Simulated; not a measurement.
# AsH3O: test of scalar relativity from a Python script

The task is a test of scalar relativity, for AsH3O. SMILES: O[AsH2].

All numbers are computed with the Python package of the program. The levels of theory stand in the script.

### 1 The structure

Bond lengths: O1–As2 1.879 Å, O1–H3 0.902 Å, As2–H4 1.490 Å, As2–H5 1.554 Å. Angles: O1–As2–H4 93.9°, O1–As2–H5 93.0°, H4–As2–H5 91.4°, As2–O1–H3 103.9°.

The script reads ash3o.xyz:

```xyz
5

O     0.18820   -0.93940    0.69770
As   -0.07010    0.11810   -0.83380
H     1.08240   -1.05190    0.73430
H    -1.50690    0.37720   -0.53540
H     0.35640    1.42220   -0.10430
```

### 2 Script

x2c_ash3o.py

```python
'''AsH3O with and without the spin-free two-component Hamiltonian.'''

import dft
import numpy as np

molecule = dft.Crystal.molecule_from_extxyz('ash3o.xyz')

calc = molecule.calculation().functional('HF').forces()
# a set contracted for a scalar-relativistic Hamiltonian goes with the relativistic run
sets = {'none': 'cc-pVTZ', 'scalar': 'cc-pVTZ-DK'}
found = {kind: calc.basis(gaussian=basis).pseudopotentials(relativity=kind).run().report for kind, basis in sets.items()}
for kind, each in found.items():
    dipole = 4.803205 * np.linalg.norm(each['charge_distribution']['dipole_moment_e_ang'])
    print(f'{kind:7s} E = {each["free_energy_ev"]:.4f} eV  dipole {dipole:.3f} D  largest force component {np.abs(each["forces_ev_ang"]).max():.4f} eV/A')
print(f'relativity lowers the total energy by {found["none"]["free_energy_ev"] - found["scalar"]["free_energy_ev"]:.3f} eV')
```

### 3 The input behind the calls

The engine receives this input (first run):

```yaml
crystal:
  periodic: [false, false, false]
  atoms:
    - { symbol: O, position_ang: [0.1882, -0.9394, 0.6977] }
    - { symbol: As, position_ang: [-0.0701, 0.1181, -0.8338] }
    - { symbol: H, position_ang: [1.0824, -1.0519, 0.7343] }
    - { symbol: H, position_ang: [-1.5069, 0.3772, -0.5354] }
    - { symbol: H, position_ang: [0.3564, 1.4222, -0.1043] }
basis:
  gaussian:
    orbitals: cc-pVTZ
hamiltonian:
  xc: hf
  pseudopotentials:
    relativity: none
output:
  forces: true
```

### 4 The run

The run is started by

```bash
$ python x2c_ash3o.py
```

Log:

```text
none    E = -62881.8127 eV  dipole 1.690 D  largest force component 2.8243 eV/A
scalar  E = -63557.7284 eV  dipole 1.767 D  largest force component 2.8367 eV/A
relativity lowers the total energy by 675.916 eV
```

It took 3.5 s on 1 thread of Arm Neoverse V1, shared host; peak memory 0.25 GiB.

### 5 What changed from run to run

The engine's inputs for the other runs:

Run 2, against run 1:

```diff
@@ -11 +11 @@
-    orbitals: cc-pVTZ
+    orbitals: cc-pVTZ-DK
@@ -15 +15 @@
-    relativity: none
+    relativity: scalar
```

### 6 Run by run

One row for each of the 2 runs:

```csv
run,basis,relativity,energy (eV),SCF cycles,CPU time (s)
1,cc-pVTZ,none,-62881.8127,15,1.4
2,cc-pVTZ-DK,scalar,-63557.7284,16,1.6
```

### 7 Outcome

| quantity | value |
| --- | --- |
| relativistic lowering of the total energy | 675.916 eV |
| runs compared | 2 |

The total moves by -675.9 eV, nearly all in the cores, and the dipole from 1.69 to 1.77 D. The geometry is a force-field or estimated start, not a minimum of this method. The basis set changes with the Hamiltonian (a set recontracted for scalar relativity), and most of the change in the total lies in the cores.
